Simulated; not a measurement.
# TaRu: a surface, (110), 3 layers

What do the surfaces of TaRu (110), 3 layers cost, and how tightly do they hold an electron? Methods of the runs shown: PAW. Its runs: bulk cell relaxed (PAW); bulk in the slab's orientation (PAW); the reference run (PAW); atoms relaxed (PAW); vacuum of 11 Å (PAW); core holes in 4f of Ta (PAW).

Method: DFT, PBE, PAW with the program's default frozen-core files, scalar-relativistic.

### Step 1. The system as given

The structure is cubic, space group Pm-3m (No. 221). The conventional cell has a = 3.187 Å, b = 3.187 Å, c = 3.187 Å, α = 90.00°, β = 90.00°, γ = 90.00°. Ta (site symmetry m-3m) has 8 Ru at 2.76 Å as nearest neighbours. Ru (site symmetry m-3m) is surrounded by 8 Ta at 2.76 Å.

Coordinates:

```xyz
2
Lattice="3.1870 0.0000 0.0000 0.0000 3.1870 0.0000 0.0000 0.0000 3.1870" Properties=species:S:1:pos:R:3 pbc="T T T"
Ta    0.0000    0.0000    0.0000
Ru    1.5935    1.5935    1.5935
```

Atoms are numbered in the order of the input: Ta1, Ru2.

### Step 2. Bulk cell relaxed, PAW

input.yaml

```yaml
crystal:
  lattice:
    - [3.187, 0.0, 0.0]
    - [0.0, 3.187, 0.0]
    - [0.0, 0.0, 3.187]
  atoms:
    - { symbol: Ta, position: [0.0, 0.0, 0.0] }
    - { symbol: Ru, position: [0.5, 0.5, 0.5] }
kpoints:
  mp_grid: { grid: [14, 14, 14] }
scf:
  occupations: { method: fermi_dirac, width: 0.05 }
hamiltonian:
  xc: pbe
  pseudopotentials: { kind: paw }
output:
  forces: true
  stress: true
relax:
  f_tol: 0.005
  max_steps: 40
  cell: {}
```

Started as:

```sh
$ dft run input.yaml --threads 2 --pin off --max-ram 4096MiB --backend cpu --events-out ev --progress --plain --runs-dir out
```

The log of the run:

```text
Engine: dft
Pseudopotentials: kind: paw
Pseudopotential: Ta, paw, valence charge 13, recommended cutoff 420 eV (normal)
Pseudopotential: Ru, paw, valence charge 16, recommended cutoff 420 eV (normal)
Functional definition: PBE
  parameter kappa = 0.804
  parameter beta = 0.06672455060314922
  exchange = pbe_x(kappa = kappa, mu = beta*pi^2/3)
  correlation = pbe_c(beta = beta)
Crystal: 2 atoms, lattice volume = 32.370 Å³
Basis set: ecut = 420 eV, 619 PW (Γ), exchange–correlation on 48×48×48 points (8 copies of the dense FFT grid, shifted against one another)
Bands: 19, of which v1, the nominal top of the filled ones, is band 15 counted from 1 (14 counted from 0)
Symmetry: 48 space group operations
Space group: Pm-3m (ITA 221), of the structure as read, at distance tolerance 3.2e-5 Å
k-points: 120 of 2744
Non-local potential: Ta, projectors of the file, l = 0: 3, l = 1: 2, l = 2: 2, l = 3: 1
Non-local potential: Ru, projectors of the file, l = 0: 3, l = 1: 2, l = 2: 2, l = 3: 1
PAW form: soft (Blöchl's): semilocal exchange-correlation on the pseudo side does not see the compensation charge
PAW one-centre angular grid: Ta, 590 points (default); XC on 64 Gauss nodes
PAW one-centre angular grid: Ru, 590 points (default); XC on 64 Gauss nodes
Initial density: superposition of atomic densities (neutral atoms: chi_scale 0, normalization atom), corrected by the library's trained network
Initial wavefunctions: pseudopotential atomic-orbital guess
Functional: x = pbe(κ = 0.804, μ = 0.2195149727645171), c = pbe(β = 0.06672455060314922)
SCF iter   1: F=—  HF=-15811.492908 eV  |F-HF|=—  |Δ(HF+E_count)|=         —  Δρ=2.64e-3  dr2=1.36e-3  ethr=1.77e-3  ⟨swp⟩=5.5  Hψ=9685  notcnv=0
preconditioner: auto → none  [metal: Δε(μ)=0.006 eV  Ē_g=5.414 eV  σ=0.050 eV  W_gap=0.03  n_scr=6 (ndim 8)  ℏωp=23.5 eV  f_vac=0.000  D(μ)=3.39/eV (n_scr^D=32)  sad-step TF]
SCF iter   2: F=—  HF=-15811.494153 eV  |F-HF|=—  |Δ(HF+E_count)|=   1.24e-3  Δρ=1.77e-3  dr2=9.34e-4  ethr=4.69e-6  ⟨swp⟩=2.0  Hψ=4700  notcnv=0
SCF iter   3: F=—  HF=-15811.494157 eV  |F-HF|=—  |Δ(HF+E_count)|=   4.09e-6  Δρ=3.53e-4  dr2=2.99e-5  ethr=3.22e-6  ⟨swp⟩=1.0  Hψ=2285  notcnv=0
SCF iter   4: F=—  HF=-15811.494143 eV  |F-HF|=—  |Δ(HF+E_count)|=   1.39e-5  Δρ=1.71e-4  dr2=8.98e-6  ethr=1.03e-7  ⟨swp⟩=2.0  Hψ=4047  notcnv=0
SCF iter   5: F=—  HF=-15811.494143 eV  |F-HF|=—  |Δ(HF+E_count)|=   2.75e-7  Δρ=2.99e-5  dr2=1.44e-7  ethr=3.10e-8  ⟨swp⟩=1.2  Hψ=2386  notcnv=0
SCF iter   6: F=-15811.494143 eV  HF=-15811.494143 eV  |F-HF|=8.56e-9  |Δ(HF+E_count)|=   5.06e-8  Δρ=6.81e-6  dr2=1.24e-8  ethr=3.45e-10  ⟨swp⟩=4.1  Hψ=8064  notcnv=0
SCF 1 converged in 6 iterations: F = -15811.494143 eV  dr2 = 1.24e-8
relax step   1: F+E_penalty+E_count = -15811.49414334 eV  Δ(F+E_penalty+E_count) = +0.000e0 eV  max|allowed force component| = 1.808e-29 eV/Å  Δτ_max = 0.0000 Å  P = -3.031 GPa  Ω = 32.370 Å³  (6 SCF iters, dr2 threshold 1.00e-7 eV, accepted)
Crystal: 2 atoms, lattice volume = 31.050 Å³
Initial density: handed on by an earlier stage of this run
Initial wavefunctions: those handed on with the density
iter 1 solved again at ethr=4.40e-4 eV; its pass at ethr=3.10e-3 eV (dr2=1.28e-1 eV) is discarded
SCF iter   1: F=—  HF=-15811.488145 eV  |F-HF|=—  |Δ(HF+E_count)|=         —  Δρ=1.43e-2  dr2=1.15e-1  ethr=4.40e-4  ⟨swp⟩=1.0  Hψ=12233  notcnv=0
preconditioner: auto → none  [metal: Δε(μ)=0.013 eV  Ē_g=5.644 eV  σ=0.050 eV  W_gap=0.06  n_scr=6 (ndim 8)  ℏωp=24.0 eV  f_vac=0.000  D(μ)=3.34/eV (n_scr^D=32)]
SCF iter   2: F=—  HF=-15811.478812 eV  |F-HF|=—  |Δ(HF+E_count)|=   9.33e-3  Δρ=5.38e-3  dr2=1.82e-2  ethr=3.97e-4  ⟨swp⟩=1.6  Hψ=2369  notcnv=0
SCF iter   3: F=—  HF=-15811.476784 eV  |F-HF|=—  |Δ(HF+E_count)|=   2.03e-3  Δρ=1.26e-3  dr2=7.11e-4  ethr=6.28e-5  ⟨swp⟩=1.0  Hψ=2284  notcnv=0
SCF iter   4: F=—  HF=-15811.476723 eV  |F-HF|=—  |Δ(HF+E_count)|=   6.09e-5  Δρ=2.81e-4  dr2=8.31e-6  ethr=2.45e-6  ⟨swp⟩=1.5  Hψ=2493  notcnv=0
SCF iter   5: F=—  HF=-15811.476724 eV  |F-HF|=—  |Δ(HF+E_count)|=   1.32e-6  Δρ=3.01e-5  dr2=3.34e-7  ethr=2.87e-8  ⟨swp⟩=2.0  Hψ=3964  notcnv=0
SCF iter   6: F=-15811.476724 eV  HF=-15811.476724 eV  |F-HF|=8.73e-10  |Δ(HF+E_count)|=   6.10e-8  Δρ=5.21e-6  dr2=1.48e-9  ethr=6.90e-10  ⟨swp⟩=4.0  Hψ=8074  notcnv=0
SCF 2 converged in 6 iterations: F = -15811.476724 eV  dr2 = 1.48e-9
relax step   2: F+E_penalty+E_count = -15811.47672434 eV  Δ(F+E_penalty+E_count) = +1.742e-2 eV  max|allowed force component| = 1.578e-30 eV/Å  Δτ_max = 0.0000 Å  P = +7.787 GPa  Ω = 31.050 Å³  energy of the carried Pulay correction = +5.615e-4 eV  (6 SCF iters, dr2 threshold 2.00e-7 eV, rejected (line search))
Crystal: 2 atoms, lattice volume = 31.989 Å³
iter 1 solved again at ethr=1.99e-4 eV; its pass at ethr=3.10e-3 eV (dr2=5.78e-2 eV) is discarded
SCF iter   1: F=—  HF=-15811.504346 eV  |F-HF|=—  |Δ(HF+E_count)|=         —  Δρ=1.02e-2  dr2=6.18e-2  ethr=1.99e-4  ⟨swp⟩=1.0  Hψ=12214  notcnv=0
preconditioner: auto → none  [metal: Δε(μ)=0.021 eV  Ē_g=5.513 eV  σ=0.050 eV  W_gap=0.10  n_scr=6 (ndim 8)  ℏωp=23.7 eV  f_vac=0.000  D(μ)=3.21/eV (n_scr^D=32)]
SCF iter   2: F=—  HF=-15811.499147 eV  |F-HF|=—  |Δ(HF+E_count)|=   5.20e-3  Δρ=3.69e-3  dr2=8.96e-3  ethr=1.99e-4  ⟨swp⟩=1.3  Hψ=2325  notcnv=0
SCF iter   3: F=—  HF=-15811.498140 eV  |F-HF|=—  |Δ(HF+E_count)|=   1.01e-3  Δρ=8.07e-4  dr2=2.79e-4  ethr=3.09e-5  ⟨swp⟩=1.0  Hψ=2282  notcnv=0
SCF iter   4: F=—  HF=-15811.498121 eV  |F-HF|=—  |Δ(HF+E_count)|=   1.94e-5  Δρ=1.97e-4  dr2=3.53e-6  ethr=9.63e-7  ⟨swp⟩=1.9  Hψ=3027  notcnv=0
SCF iter   5: F=—  HF=-15811.498120 eV  |F-HF|=—  |Δ(HF+E_count)|=   9.37e-7  Δρ=1.35e-5  dr2=3.07e-8  ethr=1.22e-8  ⟨swp⟩=2.1  Hψ=3634  notcnv=0
SCF iter   6: F=—  HF=-15811.498120 eV  |F-HF|=—  |Δ(HF+E_count)|=   3.77e-7  Δρ=2.61e-6  dr2=4.59e-10  ethr=1.06e-10  ⟨swp⟩=2.5  Hψ=4062  notcnv=0
SCF iter   7: F=-15811.498120 eV  HF=-15811.498120 eV  |F-HF|=1.27e-11  |Δ(HF+E_count)|=  3.49e-10  Δρ=2.14e-7  dr2=1.56e-11  ethr=1.00e-12  ⟨swp⟩=6.0  Hψ=10589  notcnv=0
SCF 3 converged in 7 iterations: F = -15811.498120 eV  dr2 = 1.56e-11
relax step   3: F+E_penalty+E_count = -15811.49811977 eV  Δ(F+E_penalty+E_count) = -3.976e-3 eV  max|allowed force component| = 4.733e-30 eV/Å  Δτ_max = 0.0000 Å  P = -0.146 GPa  Ω = 31.989 Å³  energy of the carried Pulay correction = +1.597e-4 eV  (7 SCF iters, accepted)
Crystal: 2 atoms, lattice volume = 31.970 Å³
iter 1 solved again at ethr=8.67e-8 eV; its pass at ethr=3.10e-3 eV (dr2=2.51e-5 eV) is discarded
SCF iter   1: F=—  HF=-15811.498141 eV  |F-HF|=—  |Δ(HF+E_count)|=         —  Δρ=2.06e-4  dr2=2.53e-5  ethr=8.67e-8  ⟨swp⟩=2.0  Hψ=10073  notcnv=0
preconditioner: auto → none  [metal: Δε(μ)=0.002 eV  Ē_g=5.486 eV  σ=0.050 eV  W_gap=0.01  n_scr=6 (ndim 8)  ℏωp=23.7 eV  f_vac=0.000  D(μ)=3.37/eV (n_scr^D=32)]
SCF iter   2: F=—  HF=-15811.498137 eV  |F-HF|=—  |Δ(HF+E_count)|=   3.99e-6  Δρ=7.59e-5  dr2=3.78e-6  ethr=8.67e-8  ⟨swp⟩=1.0  Hψ=2280  notcnv=0
SCF iter   3: F=—  HF=-15811.498136 eV  |F-HF|=—  |Δ(HF+E_count)|=   4.12e-7  Δρ=1.71e-5  dr2=1.33e-7  ethr=1.30e-8  ⟨swp⟩=1.0  Hψ=2280  notcnv=0
iter 4 did not close the SCF: its close was put off for the readings that it lacked (scf_convergence_deferred on its scf_iter line)
SCF iter   4: F=-15811.498136 eV  HF=-15811.498136 eV  |F-HF|=2.47e-10  |Δ(HF+E_count)|=   9.65e-9  Δρ=3.79e-6  dr2=1.48e-9  ethr=4.59e-10  ⟨swp⟩=1.5  Hψ=2416  notcnv=0
iter 5 did not close the SCF: its close was put off for the readings that it lacked (scf_convergence_deferred on its scf_iter line)
SCF iter   5: F=-15811.498136 eV  HF=-15811.498136 eV  |F-HF|=5.46e-11  |Δ(HF+E_count)|=  3.35e-10  Δρ=4.17e-7  dr2=6.92e-11  ethr=5.11e-12  ⟨swp⟩=2.0  Hψ=4046  notcnv=0
SCF iter   6: F=-15811.498136 eV  HF=-15811.498136 eV  |F-HF|=3.64e-12  |Δ(HF+E_count)|=  1.09e-11  Δρ=7.08e-8  dr2=5.27e-13  ethr=1.00e-12  ⟨swp⟩=1.4  Hψ=5170  notcnv=0
SCF 4 converged in 6 iterations: F = -15811.498136 eV  dr2 = 5.27e-13
relax step   4: F+E_penalty+E_count = -15811.49813638 eV  Δ(F+E_penalty+E_count) = -1.661e-5 eV  max|allowed force component| = 1.321e-29 eV/Å  Δτ_max = 0.0000 Å  P = +0.003 GPa  Ω = 31.970 Å³  energy of the carried Pulay correction = +1.678e-4 eV  (6 SCF iters, dr2 threshold 5.36e-8 eV, accepted)
Initial wavefunctions: pseudopotential atomic-orbital guess (no wavefunctions were taken with the density)
iter 1 solved again at ethr=3.30e-8 eV; its pass at ethr=3.10e-3 eV (dr2=9.56e-6 eV) is discarded
SCF iter   1: F=—  HF=-15811.497960 eV  |F-HF|=—  |Δ(HF+E_count)|=         —  Δρ=3.24e-5  dr2=5.37e-8  ethr=3.30e-8  ⟨swp⟩=3.0  Hψ=16567  notcnv=0
preconditioner: auto → none  [metal: Δε(μ)=0.003 eV  Ē_g=5.487 eV  σ=0.050 eV  W_gap=0.01  n_scr=6 (ndim 8)  ℏωp=23.7 eV  f_vac=0.000  D(μ)=3.36/eV (n_scr^D=32)]
SCF iter   2: F=—  HF=-15811.497959 eV  |F-HF|=—  |Δ(HF+E_count)|=   8.74e-7  Δρ=1.53e-5  dr2=9.80e-9  ethr=1.85e-10  ⟨swp⟩=2.0  Hψ=4030  notcnv=0
SCF iter   3: F=—  HF=-15811.497959 eV  |F-HF|=—  |Δ(HF+E_count)|=   7.24e-9  Δρ=2.45e-6  dr2=6.68e-10  ethr=3.38e-11  ⟨swp⟩=2.6  Hψ=3854  notcnv=0
SCF iter   4: F=—  HF=-15811.497959 eV  |F-HF|=—  |Δ(HF+E_count)|=  2.60e-10  Δρ=5.05e-7  dr2=4.38e-11  ethr=2.30e-12  ⟨swp⟩=2.4  Hψ=4026  notcnv=0
iter 5 did not close the SCF: its close was put off for the readings that it lacked (scf_convergence_deferred on its scf_iter line)
SCF iter   5: F=-15811.497959 eV  HF=-15811.497959 eV  |F-HF|=7.28e-12  |Δ(HF+E_count)|=  5.46e-12  Δρ=6.93e-8  dr2=1.27e-12  ethr=1.00e-12  ⟨swp⟩=1.0  Hψ=2280  notcnv=0
SCF iter   6: F=-15811.497959 eV  HF=-15811.497959 eV  |F-HF|=3.64e-12  |Δ(HF+E_count)|=    0.00e0  Δρ=1.21e-8  dr2=1.24e-14  ethr=1.00e-12  ⟨swp⟩=4.0  Hψ=9027  notcnv=0
SCF 5 converged in 6 iterations: F = -15811.497959 eV  dr2 = 1.24e-14
relax step   5: F+E_penalty+E_count = -15811.49795889 eV  Δ(F+E_penalty+E_count) = +1.775e-4 eV  max|allowed force component| = 8.743e-30 eV/Å  Δτ_max = 0.0000 Å  P = +0.004 GPa  Ω = 31.970 Å³  stress off target by 4.22e-3 GPa  SCF on the basis re-selected at this cell (its energy is not comparable with the rows above)  (6 SCF iters)
basis re-selected at this cell: Δ(F+E_penalty+E_count) = +1.775e-4 eV, ΔP = +0.001 GPa vs the last step (what re-selecting the basis moved, of the pressure what is left beyond the Pulay correction that the steps carried, after the strain that the cell walked since its last selection, with what the two solves' SCF thresholds leave and, on support functions, any second-order correction that the steps lacked; it is no measure of the basis error at this ecutwfc). This SCF's stress stands 4.22e-3 GPa from its target on what of the cell is left free (relax.cell.stress_tol is 5.00e-2 GPa) and its largest allowed force component is 8.74e-30 eV/Å (relax.f_tol is 5.00e-3 eV/Å): within both
SCF converged after 6 iterations
Free energy (F): -15811.497959 eV
Harris-Foulkes:  -15811.497959 eV  (|F-HF|=3.64e-12)
Internal energy: -15811.470679 eV  (E = F + TS)
E sigma→0 (E₀):  -15811.484319 eV
Entropy (-TS):   -0.027280 eV (-13.640 meV/atom)
Fermi energy:    21.423297 eV
--- Per-component energies (eV) ---
  E_band       = -178.808786
  E_kinetic    = 879.998717
  E_local      = -1942.198687  (includes V_loc(G=0)·N_el)
  E_nonlocal   = 357.476353
  E_hartree    = 652.031768
  E_xc         = -409.112494
  E_vxc        = -443.372500  (∫ρ·V_xc dr)
  E_paw        = -11857.389536  (= ΣΔE_a)
  E_vpaw       = -334.776184  (= ΣTr[D̂ρ^β])
  E_aug_tail   = -0.000020  (compensation charges beyond the density's cutoff)
  E_ewald      = -3492.276780
  E_smearing   = -0.027280  (= −TS)
  E_closure    = 0.000000  (closes the sum)
  Σ components = -15811.497959   (vs F -15811.497959, Δ=0.00e0)
--- Forces (eV/Å), atoms counted from 1 ---
  atom   1  Ta     0.00000000     0.00000000     0.00000000
  atom   2  Ru     0.00000000     0.00000000     0.00000000
  max |Σ_I F_I| component: 2.04e-29 eV/Å
--- Stress (GPa, compression-positive) ---
        0.004216      -0.000000      -0.000000
       -0.000000       0.004216      -0.000000
       -0.000000      -0.000000       0.004216
  P = ⅓ Tr σ = 0.0042 GPa (0.042 kbar)
--- Relaxed structure (4 steps of the walk, 3 accepted, 1 SCFs on fresh bases) ---
  F+E_penalty+E_count = -15811.49795889 eV   max|allowed force component| = 8.743e-30 eV/Å   (the final SCF, on the basis selected at the relaxed cell)
  cell:  # Å, volume = 31.9699 Å³
    - [3.173808010336827, 8.024708101613481e-35, 6.419766481290786e-35]
    - [2.0864241064195054e-34, 3.173808010336827, -6.419766481290786e-35]
    - [6.419766481290786e-35, 0.0, 3.173808010336827]
  atoms:
    - { symbol: Ta, position: [-3.43509389787814e-48, -3.2919649854665513e-48, -1.431289124115892e-48] }
    - { symbol: Ru, position: [0.5, 0.5, 0.5] }
```

Wall time 4.8 s (2 threads of Intel Xeon 6975P-C (Granite Rapids), shared host); peak memory 0.42 GiB.

Relaxation path:

```csv
step,energy from step 1 (eV/cell),largest force component (eV/Å),pressure (GPa),volume (Å³)
1,0.0000,0.0000,-3.03,32.37
2x,0.0174,0.0000,7.79,31.05
3,-0.0040,0.0000,-0.15,31.99
4,-0.0040,0.0000,0.00,31.97
5,-0.0038,0.0000,0.00,31.97
```

Step 1 is the start. Step 5 repeats the geometry before on a plane-wave basis chosen anew for that cell, so the energy can jump there without any move; the table keeps such jumps. 1 step was tried and not accepted (marked x).

| input's cell | before | after | change |
| --- | --- | --- | --- |
| a (Å) | 3.187 | 3.174 | -0.4 % |
| b (Å) | 3.187 | 3.174 | -0.4 % |
| c (Å) | 3.187 | 3.174 | -0.4 % |
| volume (Å³/atom) | 16.19 | 15.98 | -1.2 % |

### Step 3. Bulk in the slab's orientation, PAW

input.yaml

```yaml
crystal:
  lattice:
    - [0.0, 0.0, 3.1738080103]
    - [3.1738080103, -3.1738080103, 0.0]
    - [3.1738080103, 3.1738080103, 0.0]
  atoms:
    - { symbol: Ta, position: [0.0, 0.0, 0.0] }
    - { symbol: Ta, position: [0.0, 0.5, 0.5] }
    - { symbol: Ru, position: [0.5, 0.5, 0.0] }
    - { symbol: Ru, position: [0.5, 0.0, 0.5] }
kpoints:
  mp_grid: { grid: [11, 8, 8] }
scf:
  occupations: { method: fermi_dirac, width: 0.05 }
hamiltonian:
  xc: pbe
  pseudopotentials: { kind: paw }
output:
  forces: true
  stress: true
  eigenvalues: true
```

Started as:

```sh
$ dft run input.yaml --threads 2 --pin off --max-ram 4096MiB --backend cpu --events-out ev --progress --plain --runs-dir out
```

The log of the run (excerpt; [...] marks lines left out):

```text
[...]
Pseudopotentials: kind: paw
Pseudopotential: Ta, paw, valence charge 13, recommended cutoff 420 eV (normal)
Pseudopotential: Ru, paw, valence charge 16, recommended cutoff 420 eV (normal)
Functional definition: PBE
[...]
Crystal: 4 atoms, lattice volume = 63.940 Å³
Basis set: ecut = 420 eV, 1243 PW (Γ), exchange–correlation on 48×64×64 points (8 copies of the dense FFT grid, shifted against one another)
[...]
  atom   1  Ta     0.00000000     0.00000000     0.00000000
  atom   2  Ta     0.00000000     0.00000000     0.00000000
  atom   3  Ru     0.00000000    -0.00000000     0.00000000
  atom   4  Ru     0.00000000     0.00000000    -0.00000000
[...]
--- Stress (GPa, compression-positive) ---
        0.287805      -0.000000      -0.000000
        0.000000       0.287805       0.000000
       -0.000000      -0.000000      -0.476091
  P = ⅓ Tr σ = 0.0332 GPa (0.332 kbar)
--- Band table (eV; the first three rows and the last of 90) ---
[...]
```

Run time: 2.1 s. Hardware: 2 threads of Intel Xeon 6975P-C (Granite Rapids), shared host; peak memory 0.49 GiB.

In short: pressure 0.03 GPa; no gap.

### Step 4. The slab

The slab cell holds 6 atoms: a = 3.174 Å, b = 4.488 Å, c = 20.488 Å, α = 90.00°, β = 90.00°, γ = 90.00°.

[end of part 1 of 3]
